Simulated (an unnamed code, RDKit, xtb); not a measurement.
**C5H9NO: which of the isomers drawn lies lowest?**

A sample of isomers of C5H9NO is drawn. Aim: find which of them has the lowest free energy at 298.15 K, then its properties. The sample is small against all isomers, and the most stable one of this formula need not be in it.

Plan: many cheap relaxations first (GFN2-xTB), then density-functional screening, relaxation at r2SCAN-D4/def2-SVP, vibrations (at GFN2-xTB) and a final energy. The numbers are computed, not measured.

## (1) Candidates

Isomers were taken from a list of plausible structures; this is a sample, not all of them. That gives 4 candidates.

| label | SMILES | spin |
| --- | --- | --- |
| c398 | C=CCCC(N)=O | singlet |
| c488 | C=CCCC(=N)O | singlet |
| c509 | C=CC/C=C(\N)O | singlet |
| c853 | C=CC/C=C(/N)O | singlet |

Candidates are built by distance geometry, with a force field where one applies, in up to four conformers (letters a to d).

## (2) Search with GFN2-xTB

All 16 starts are relaxed the same way. One of them, c509d (taken from a list of tautomers, embedded by distance geometry and MMFF94), in full:

start.xyz reads:

```xyz
16
c509d
C      2.498560    -2.680344    -1.878370
C      1.175841    -2.562449    -2.052307
C      0.437382    -1.239292    -1.890268
C     -0.565523    -1.356660    -0.819308
C     -0.543554    -0.721864     0.353700
N      0.412517     0.121945     0.818047
O     -1.600339    -0.836138     1.268939
H      3.152782    -1.795554    -1.559861
H      3.027019    -3.623301    -2.009091
H      0.598777    -3.392314    -2.340194
H     -0.029942    -0.965643    -2.871553
H      1.140872    -0.410293    -1.702679
H     -1.431834    -1.980406    -1.039988
H      1.373903    -0.162225     0.501879
H      0.372693     0.170814     1.858026
H     -2.302907    -1.381751     0.830263
```

Started as:

```console
$ xtb start.xyz --gfn 2 --opt
```

What it wrote, cut to the lines that bear on the results:

```text
* xtb version 6.7.1
[...]
          :  # basis functions                  37          :
[...]
          :  # electrons                        40          :
[...]
          :  Hamiltonian                  GFN2-xTB          :
[...]
          :  net charge                          0          :
          :  unpaired electrons                  0          :
[...]
   *** convergence criteria satisfied after 11 iterations ***
[...]
   *** GEOMETRY OPTIMIZATION CONVERGED AFTER 33 ITERATIONS ***
[...]
   *** convergence criteria satisfied after 3 iterations ***
[...]
         ::                     SUMMARY                     ::
         :::::::::::::::::::::::::::::::::::::::::::::::::::::
         :: total energy             -22.222720429194 Eh    ::
         :: gradient norm              0.000399105653 Eh/a0 ::
         :: HOMO-LUMO gap              3.861122075322 eV    ::
         ::.................................................::
         :: SCC energy               -22.543374847187 Eh    ::
         :: -> isotropic ES            0.032766038678 Eh    ::
         :: -> anisotropic ES          0.004400619345 Eh    ::
         :: -> anisotropic XC          0.010940112079 Eh    ::
         :: -> dispersion             -0.010189316621 Eh    ::
         :: repulsion energy           0.320654417992 Eh    ::
         :: add. restraining           0.000000000000 Eh    ::
         :: total charge              -0.000000000000 e     ::
         :::::::::::::::::::::::::::::::::::::::::::::::::::::
[...]
        20        2.0000           -0.3431961              -9.3388 (HOMO)
        21                         -0.2013024              -5.4777 (LUMO)
[...]
     #   Z          covCN         q      C6AA      α(0)
     1   6          2.836    -0.102    30.570     9.061
     2   6          2.889    -0.027    28.674     8.779
     3   6          3.810    -0.056    21.565     6.610
     4   6          2.895    -0.135    31.464     9.197
     5   6          2.747     0.191    23.906     8.006
     6   7          2.637    -0.294    27.580     7.800
     7   8          1.660    -0.413    21.096     6.200
     8   1          0.926     0.031     2.567     2.506
     9   1          0.926     0.030     2.589     2.516
    10   1          0.925     0.031     2.576     2.510
    11   1          0.924     0.042     2.426     2.436
    12   1          0.924     0.039     2.463     2.454
    13   1          0.926     0.016     2.796     2.615
    14   1          0.860     0.174     1.248     1.750
[...]
     #   Z sym  total        # sym  WBO       # sym  WBO       # sym  WBO
 ---------------------------------------------------------------------------
     1   6      3.991 --     2      1.963     9      0.977     8      0.974
     2   6      3.990 --     1      1.963     3      1.014    10      0.967
     3   6      3.998 --     2      1.014     4      0.998    12      0.969
                            11      0.963
     4   6      3.937 --     5      1.705     3      0.998    13      0.968
                             6      0.115
     5   6      3.923 --     4      1.705     6      1.134     7      1.039
     6   7      3.212 --     5      1.134    15      0.951    14      0.941
                             4      0.115
     7   8      2.086 --     5      1.039    16      0.891
     8   1      0.999 --     1      0.974
     9   1      0.999 --     1      0.977
    10   1      0.999 --     2      0.967
[...]
molecular dipole:
                 x           y           z       tot (Debye)
 q only:        0.006      -0.042       0.035
   full:       -0.080      -0.326       0.001       0.854
molecular quadrupole (traceless):
[...]
          | TOTAL ENERGY              -22.222720429194 Eh   |
          | GRADIENT NORM               0.000399105653 Eh/α |
          | HOMO-LUMO GAP               3.861122075322 eV   |
           -------------------------------------------------
[...]
```

## (3) The minima found

16 of the 16 relaxations converged; the search merged 1 into others by its test of bonds and energy. 15 distinct structures remain:

| label | start | SMILES after | spin | energy (kcal/mol) |
| --- | --- | --- | --- | --- |
| c398d | drawn | C=CCCC(N)=O | singlet | 0.0 |
| c398a | drawn | C=CCCC(N)=O | singlet | 0.6 |
| c398c | drawn | C=CCCC(N)=O | singlet | 0.7 |
| c398b | drawn | C=CCCC(N)=O | singlet | 1.1 |
| c488a | drawn | C=CCCC(=N)O | singlet | 9.9 |
| c488c | drawn | C=CCCC(=N)O | singlet | 10.2 |
| c488d | drawn | C=CCCC(=N)O | singlet | 10.7 |
| c509d | drawn | C=CC/C=C(\N)O | singlet | 19.6 |
| c853d | drawn | C=CC/C=C(/N)O | singlet | 19.8 |
| c509b | drawn | C=CC/C=C(\N)O | singlet | 21.1 |
| c853a | drawn | C=CC/C=C(/N)O | singlet | 21.5 |
| c853b | drawn | C=CC/C=C(/N)O | singlet | 21.7 |
| c509c | drawn | C=CC/C=C(\N)O | singlet | 21.9 |
| c853c | drawn | C=CC/C=C(/N)O | singlet | 22.0 |
| c509a | drawn | C=CC/C=C(\N)O | singlet | 22.4 |

## (4) Single points on the low minima

A choice of the minima (the low ones first, few conformers of a pattern, up to a cap) and the lowest that fell apart get a single point at r2SCAN-D4/def2-SVP on the tight-binding geometry, and one at HF/STO-3G for comparison. Some singlets are also tried as triplets at the same geometry (label ending in t). Within 40 kcal/mol but not screened, among others: c398c, c398b, c488d, c853b, c509c, c853c, c509a. The first, c398d:

input.yaml reads:

```yaml
crystal:
  periodic: [false, false, false]
  atoms:
    - {symbol: C, position_ang: [-0.846384, -2.768970, -1.241992]}
    - {symbol: C, position_ang: [-0.789529, -1.921091, -2.252898]}
    - {symbol: C, position_ang: [-1.192794, -0.483301, -2.180903]}
    - {symbol: C, position_ang: [-0.027519, 0.468618, -2.500443]}
    - {symbol: C, position_ang: [0.972386, 0.502495, -1.357132]}
    - {symbol: N, position_ang: [1.776016, -0.586742, -1.288769]}
    - {symbol: O, position_ang: [1.063285, 1.423889, -0.578063]}
    - {symbol: H, position_ang: [-1.197621, -2.463833, -0.269913]}
    - {symbol: H, position_ang: [-0.553846, -3.800950, -1.340499]}
    - {symbol: H, position_ang: [-0.438248, -2.252457, -3.223783]}
    - {symbol: H, position_ang: [-1.986747, -0.307628, -2.912298]}
    - {symbol: H, position_ang: [-1.585863, -0.251480, -1.189704]}
    - {symbol: H, position_ang: [0.471452, 0.154702, -3.419069]}
    - {symbol: H, position_ang: [-0.412448, 1.479791, -2.633149]}
    - {symbol: H, position_ang: [1.577204, -1.412982, -1.825547]}
    - {symbol: H, position_ang: [2.392865, -0.670725, -0.497365]}
basis:
  gaussian:
    orbitals: def2-SVP
scf:
  lower_state_search: off
hamiltonian:
  xc: r2scan
  dispersion: d4
output: {orbitals: {seedname: orbitals}}
```

Started as:

```console
$ dft run input.yaml --threads 2 --pin off --max-ram 5220MiB --events-out events.jsonl --progress --plain --runs-dir runs
```

What it wrote, cut to the lines that bear on the results:

```text
Warning: RAYON_NUM_THREADS=2 ignored (pool sized by the plan → 2); use --threads N
Functional definition: r2SCAN
  name "r2SCAN"
[...]
1627 factors; their error is unknown
[...]
mean field -8856.98341420 eV, -325.4881369928 hartree, gradient 5.9e-6 eV, S^2 0.000000; 0 other end points of the search recorded, 0 dependent functions left out
reference -8856.98342467 eV, -325.4881373777 hartree; 27, 27 occupied and 116, 116 virtual orbitals, 1627 factors
Total energy: -8857.07994391 eV, -325.4916843943 hartree
Checks for a lower state left out: stability, starts, cluster_reference, orbital_swaps, neighbouring_geometries, increment
```

Run time: 4.2 s. Hardware: 2 threads of Arm Neoverse V1, shared host; peak memory 0.18 GiB.

Relative energies in kcal/mol, each column from its lowest structure that stays in one piece:

| label | SMILES | spin | GFN2-xTB | HF/STO-3G | r2SCAN-D4/def2-SVP |
| --- | --- | --- | --- | --- | --- |
| c398a | C=CCCC(N)=O | singlet | 0.6 | 0.0 | 0.0 |
| c398d | C=CCCC(N)=O | singlet | 0.0 | 1.4 | 1.1 |
| c488a | C=CCCC(=N)O | singlet | 9.9 | 6.6 | 15.5 |
| c488c | C=CCCC(=N)O | singlet | 10.2 | 7.7 | 15.9 |
| c509d | C=CC/C=C(\N)O | singlet | 19.6 | 22.4 | 24.7 |
| c853d | C=CC/C=C(/N)O | singlet | 19.8 | 23.1 | 24.9 |
| c509b | C=CC/C=C(\N)O | singlet | 21.1 | 24.1 | 27.8 |
| c853a | C=CC/C=C(/N)O | singlet | 21.5 | 22.0 | 27.8 |
| c398at | C=CCCC(N)=O | triplet | – | – | 99.0 |
| c488at | C=CCCC(=N)O | triplet | – | – | 114.2 |

## (5) Refinement at r2SCAN-D4/def2-SVP

4 candidates are relaxed at r2SCAN-D4/def2-SVP (chosen among the lowest in one piece, one conformer a pattern). The first, c398a:

input.yaml reads:

```yaml
crystal:
  periodic: [false, false, false]
  atoms:
    - {symbol: C, position_ang: [-2.235552, -4.241021, -0.055356]}
    - {symbol: C, position_ang: [-2.343572, -3.003065, -0.498862]}
    - {symbol: C, position_ang: [-1.441108, -1.879771, -0.103461]}
    - {symbol: C, position_ang: [-0.711590, -1.301416, -1.317771]}
    - {symbol: C, position_ang: [0.151204, -0.110186, -0.933429]}
    - {symbol: "N", position_ang: [0.885168, 0.380782, -1.963722]}
    - {symbol: O, position_ang: [0.195606, 0.373266, 0.172718]}
    - {symbol: H, position_ang: [-2.907576, -5.022620, -0.367271]}
    - {symbol: H, position_ang: [-1.470514, -4.523418, 0.649539]}
    - {symbol: H, position_ang: [-3.121622, -2.744089, -1.206680]}
    - {symbol: H, position_ang: [-2.025669, -1.080023, 0.358326]}
    - {symbol: H, position_ang: [-0.708226, -2.219547, 0.629152]}
    - {symbol: H, position_ang: [-1.434687, -0.973071, -2.069279]}
    - {symbol: H, position_ang: [-0.077186, -2.065866, -1.772904]}
    - {symbol: H, position_ang: [1.477484, 1.177360, -1.799686]}
    - {symbol: H, position_ang: [0.845617, -0.006623, -2.888570]}
basis:
  gaussian:
    orbitals: def2-SVP
relax:
  f_tol: 0.006
magnetization:
  spin_polarized: false
  initial_magnetization: 0
hamiltonian:
  xc: {name: r2SCAN}
  dispersion: d4
scf:
  lower_state_search: "off"
```

Started as:

```console
$ dft run input.yaml --threads 2 --pin off --max-ram 5220MiB --events-out events.jsonl --progress --plain --runs-dir runs
```

What it wrote:

```text
Warning: RAYON_NUM_THREADS=2 ignored (pool sized by the plan → 2); use --threads N
The last accepted step is kept in runs//last_step.txt (removed where the run ends without a failure and the disk answers)
[... 2 set-up lines as earlier in the session ...]
  parameter k0 = 0.174
  parameter k1 = 0.065
  parameter a1 = 4.9479
  exchange = r2scan_x(k0 = k0, k1 = k1, a1 = a1)
  correlation = r2scan_c
these checks for a lower state are left out or cut short: stability, starts, cluster_reference, orbital_swaps, neighbouring_geometries, increment
1627 factors; their error is unknown
mean field evaluation 1: about -8844.1860 eV, gradient 7.5e1 eV
mean field evaluation 2: about -8834.8233 eV, gradient 1.0e2 eV
mean field evaluation 4: about -8857.0771 eV, gradient 5.0e0 eV
mean field evaluation 8: about -8857.1316 eV, gradient 2.5e-1 eV
mean field evaluation 16: about -8857.0421 eV, gradient 5.4e-4 eV
mean field -8857.04208843 eV, -325.4902932311 hartree, gradient 3.7e-6 eV, S^2 0.000000; 0 other end points of the search recorded, 0 dependent functions left out
the calculation of the forces begins
reference -8857.04209940 eV, -325.4902936342 hartree; 27, 27 occupied and 116, 116 virtual orbitals, 1627 factors
relax step   1: F+E_penalty+E_count = -8857.12796993 eV  Δ(F+E_penalty+E_count) = +0.000e0 eV  max|allowed force component| = 8.871e-1 eV/Å  Δτ_max = 0.0000 Å  (20 SCF iters, accepted)
these checks for a lower state are left out or cut short: stability, starts, cluster_reference, orbital_swaps, neighbouring_geometries, increment
1627 factors; their error is unknown
mean field evaluation 32: about -8857.0965 eV, gradient 2.5e-6 eV
mean field -8857.09652047 eV, -325.4922935715 hartree, gradient 2.5e-6 eV, S^2 0.000000; 0 other end points of the search recorded, 0 dependent functions left out
the calculation of the forces begins
reference -8857.09653151 eV, -325.4922939772 hartree; 27, 27 occupied and 116, 116 virtual orbitals, 1627 factors
relax step   2: F+E_penalty+E_count = -8857.18195019 eV  Δ(F+E_penalty+E_count) = -5.398e-2 eV  max|allowed force component| = 2.722e-1 eV/Å  Δτ_max = 0.0372 Å  (23 SCF iters, accepted)
these checks for a lower state are left out or cut short: stability, starts, cluster_reference, orbital_swaps, neighbouring_geometries, increment
1627 factors; their error is unknown
mean field -8857.10080482 eV, -325.4924510186 hartree, gradient 2.5e-6 eV, S^2 0.000000; 0 other end points of the search recorded, 0 dependent functions left out
the calculation of the forces begins
reference -8857.10081588 eV, -325.4924514250 hartree; 27, 27 occupied and 116, 116 virtual orbitals, 1627 factors
relax step   3: F+E_penalty+E_count = -8857.18623448 eV  Δ(F+E_penalty+E_count) = -4.284e-3 eV  max|allowed force component| = 7.784e-2 eV/Å  Δτ_max = 0.0314 Å  (22 SCF iters, accepted)
[... from here on, the SCF cycles and remarks between the steps are left out ...]
relax step   4: F+E_penalty+E_count = -8857.18653454 eV  Δ(F+E_penalty+E_count) = -3.001e-4 eV  max|allowed force component| = 7.153e-2 eV/Å  Δτ_max = 0.0234 Å  (22 SCF iters, accepted)
relax step   5: F+E_penalty+E_count = -8857.18733946 eV  Δ(F+E_penalty+E_count) = -8.049e-4 eV  max|allowed force component| = 1.901e-2 eV/Å  Δτ_max = 0.0110 Å  (23 SCF iters, accepted)
relax step   6: F+E_penalty+E_count = -8857.18744973 eV  Δ(F+E_penalty+E_count) = -1.103e-4 eV  max|allowed force component| = 6.182e-3 eV/Å  Δτ_max = 0.0052 Å  (23 SCF iters, accepted)
relax step   7: F+E_penalty+E_count = -8857.18759587 eV  Δ(F+E_penalty+E_count) = -1.461e-4 eV  max|allowed force component| = 2.488e-2 eV/Å  Δτ_max = 0.0167 Å  (22 SCF iters, accepted)
relax step   8: F+E_penalty+E_count = -8857.18811907 eV  Δ(F+E_penalty+E_count) = -5.232e-4 eV  max|allowed force component| = 2.334e-2 eV/Å  Δτ_max = 0.0467 Å  (21 SCF iters, accepted)
relax step   9: F+E_penalty+E_count = -8857.18834086 eV  Δ(F+E_penalty+E_count) = -2.218e-4 eV  max|allowed force component| = 2.101e-1 eV/Å  Δτ_max = 0.1025 Å  (20 SCF iters, accepted)
relax step  10: F+E_penalty+E_count = -8857.18893273 eV  Δ(F+E_penalty+E_count) = -5.919e-4 eV  max|allowed force component| = 9.766e-2 eV/Å  Δτ_max = 0.0264 Å  (22 SCF iters, accepted)
relax step  11: F+E_penalty+E_count = -8857.18955494 eV  Δ(F+E_penalty+E_count) = -6.222e-4 eV  max|allowed force component| = 3.614e-2 eV/Å  Δτ_max = 0.0261 Å  (22 SCF iters, accepted)
relax step  12: F+E_penalty+E_count = -8857.18684241 eV  Δ(F+E_penalty+E_count) = +2.713e-3 eV  max|allowed force component| = 3.183e-1 eV/Å  Δτ_max = 0.1598 Å  (20 SCF iters, rejected (line search))
relax step  13: F+E_penalty+E_count = -8857.15944309 eV  Δ(F+E_penalty+E_count) = +3.011e-2 eV  max|allowed force component| = 6.238e-1 eV/Å  Δτ_max = 0.0689 Å  (20 SCF iters, rejected (line search))
relax step  14: F+E_penalty+E_count = -8857.19006011 eV  Δ(F+E_penalty+E_count) = -5.052e-4 eV  max|allowed force component| = 2.420e-2 eV/Å  Δτ_max = 0.0345 Å  (21 SCF iters, accepted)
relax step  15: F+E_penalty+E_count = -8857.19070889 eV  Δ(F+E_penalty+E_count) = -6.488e-4 eV  max|allowed force component| = 1.748e-1 eV/Å  Δτ_max = 0.0951 Å  (20 SCF iters, accepted)
relax step  16: F+E_penalty+E_count = -8857.19109659 eV  Δ(F+E_penalty+E_count) = -3.877e-4 eV  max|allowed force component| = 7.299e-2 eV/Å  Δτ_max = 0.0067 Å  (23 SCF iters, accepted)
relax step  17: F+E_penalty+E_count = -8857.19141229 eV  Δ(F+E_penalty+E_count) = -3.157e-4 eV  max|allowed force component| = 5.384e-2 eV/Å  Δτ_max = 0.0206 Å  (21 SCF iters, accepted)
relax step  18: F+E_penalty+E_count = -8857.19180377 eV  Δ(F+E_penalty+E_count) = -3.915e-4 eV  max|allowed force component| = 2.608e-2 eV/Å  Δτ_max = 0.0456 Å  (21 SCF iters, accepted)
relax step  19: F+E_penalty+E_count = -8857.19162467 eV  Δ(F+E_penalty+E_count) = +1.791e-4 eV  max|allowed force component| = 1.761e-1 eV/Å  Δτ_max = 0.0943 Å  (20 SCF iters, rejected (line search))
relax step  20: F+E_penalty+E_count = -8857.19206286 eV  Δ(F+E_penalty+E_count) = -2.591e-4 eV  max|allowed force component| = 3.212e-2 eV/Å  Δτ_max = 0.0460 Å  (21 SCF iters, accepted)
relax step  21: F+E_penalty+E_count = -8857.19203070 eV  Δ(F+E_penalty+E_count) = +3.215e-5 eV  max|allowed force component| = 8.067e-2 eV/Å  Δτ_max = 0.0408 Å  (21 SCF iters, rejected (line search))
relax step  22: F+E_penalty+E_count = -8857.19216953 eV  Δ(F+E_penalty+E_count) = -1.067e-4 eV  max|allowed force component| = 1.707e-2 eV/Å  Δτ_max = 0.0199 Å  (21 SCF iters, accepted)
relax step  23: F+E_penalty+E_count = -8857.19214702 eV  Δ(F+E_penalty+E_count) = +2.252e-5 eV  max|allowed force component| = 4.623e-2 eV/Å  Δτ_max = 0.0353 Å  (21 SCF iters, rejected (line search))
relax step  24: F+E_penalty+E_count = -8857.19221425 eV  Δ(F+E_penalty+E_count) = -4.471e-5 eV  max|allowed force component| = 1.349e-2 eV/Å  Δτ_max = 0.0173 Å  (22 SCF iters, accepted)
relax step  25: F+E_penalty+E_count = -8857.19222690 eV  Δ(F+E_penalty+E_count) = -1.265e-5 eV  max|allowed force component| = 9.734e-3 eV/Å  Δτ_max = 0.0125 Å  (22 SCF iters, accepted)
relax step  26: F+E_penalty+E_count = -8857.19222897 eV  Δ(F+E_penalty+E_count) = -2.071e-6 eV  max|allowed force component| = 7.475e-3 eV/Å  Δτ_max = 0.0039 Å  (23 SCF iters, accepted)
these checks for a lower state are left out or cut short: stability, starts, cluster_reference, orbital_swaps, neighbouring_geometries, increment
1627 factors; their error is unknown
mean field -8857.10679615 eV, -325.4926711960 hartree, gradient 2.5e-6 eV, S^2 0.000000; 0 other end points of the search recorded, 0 dependent functions left out
the calculation of the forces begins
reference -8857.10680725 eV, -325.4926716038 hartree; 27, 27 occupied and 116, 116 virtual orbitals, 1627 factors
relax step  27: F+E_penalty+E_count = -8857.19223233 eV  Δ(F+E_penalty+E_count) = -3.359e-6 eV  max|allowed force component| = 5.260e-3 eV/Å  Δτ_max = 0.0012 Å  (24 SCF iters, accepted)
Total energy: -8857.19224343 eV, -325.4958113254 hartree
Atom 0 at    -2.230435    -4.281827    -0.070750 Å, force    -0.002746    -0.000263     0.002137 eV/Å
Atom 1 at    -2.344109    -3.002296    -0.444672 Å, force     0.000387    -0.002292    -0.003395 eV/Å
Atom 2 at    -1.379867    -1.909871    -0.105172 Å, force     0.000833     0.001078     0.000710 eV/Å
Atom 3 at    -0.771409    -1.256922    -1.346187 Å, force    -0.000943    -0.000755     0.000138 eV/Å
Atom 4 at     0.038139    -0.012593    -0.997709 Å, force    -0.001033     0.002737     0.005260 eV/Å
Atom 5 at     1.002911     0.315344    -1.904610 Å, force    -0.000122    -0.000779    -0.001632 eV/Å
Atom 6 at    -0.172469     0.651766     0.002141 Å, force     0.000289    -0.002727    -0.003428 eV/Å
Atom 7 at    -2.977479    -5.029931    -0.352178 Å, force     0.000531    -0.000448     0.000071 eV/Å
Atom 8 at    -1.386921    -4.622947     0.540640 Å, force     0.001434     0.000381    -0.000331 eV/Å
Atom 9 at    -3.206851    -2.704883    -1.059653 Å, force    -0.000313     0.001478     0.000426 eV/Å
Atom 10 at    -1.884096    -1.111245     0.467665 Å, force     0.000300     0.000192     0.000028 eV/Å
Atom 11 at    -0.577062    -2.295591     0.545871 Å, force    -0.000102     0.000059    -0.000184 eV/Å
Atom 12 at    -1.577165    -0.935825    -2.034190 Å, force     0.000294    -0.000218    -0.000062 eV/Å
Atom 13 at    -0.158095    -1.979634    -1.912604 Å, force    -0.000062     0.000244     0.000054 eV/Å
Atom 14 at     1.534353     1.165243    -1.754956 Å, force     0.000638    -0.000272    -0.000925 eV/Å
Atom 15 at     1.168332    -0.228097    -2.740893 Å, force     0.000615     0.001583     0.001132 eV/Å
Dipole moment:     0.286928    -0.161700    -0.683387 e Å
Checks for a lower state left out: stability, starts, cluster_reference, orbital_swaps, neighbouring_geometries, increment
```

Wall time 2.1 min (2 threads of Arm Neoverse V1, shared host); peak memory 0.18 GiB.

Energy change by step (eV): 0.0000, -0.0540, -0.0583, -0.0586, -0.0594, -0.0595, -0.0596, -0.0601, -0.0604, -0.0610, -0.0616, -0.0589, -0.0315, -0.0621, -0.0627, -0.0631, -0.0634, -0.0638, -0.0637, -0.0641, -0.0641, -0.0642, -0.0642, -0.0642, -0.0643, -0.0643, -0.0643.

After the run. Bond lengths: C1–C2 1.338 Å, C2–C3 1.496 Å, C3–C4 1.529 Å, C4–C5 1.525 Å, C5–N6 1.364 Å, C5–O7 1.219 Å, C1–H8 1.094 Å, C1–H9 1.096 Å, C2–H10 1.100 Å, C3–H11 1.105 Å, C3–H12 1.103 Å, C4–H13 1.107 Å, C4–H14 1.104 Å, N6–H15 1.013 Å, N6–H16 1.011 Å. Some angles: C1–C2–C3 125.5°, C2–C3–C4 112.6°, C3–C4–C5 112.0°, C4–C5–N6 114.8°, C4–C5–O7 122.7°, N6–C5–O7 122.5°, C1–C2–H10 118.8°, C3–C2–H10 115.8°, C2–C1–H8 121.6°, C2–C1–H9 121.3°.

(Continued in part 2 of 2.)
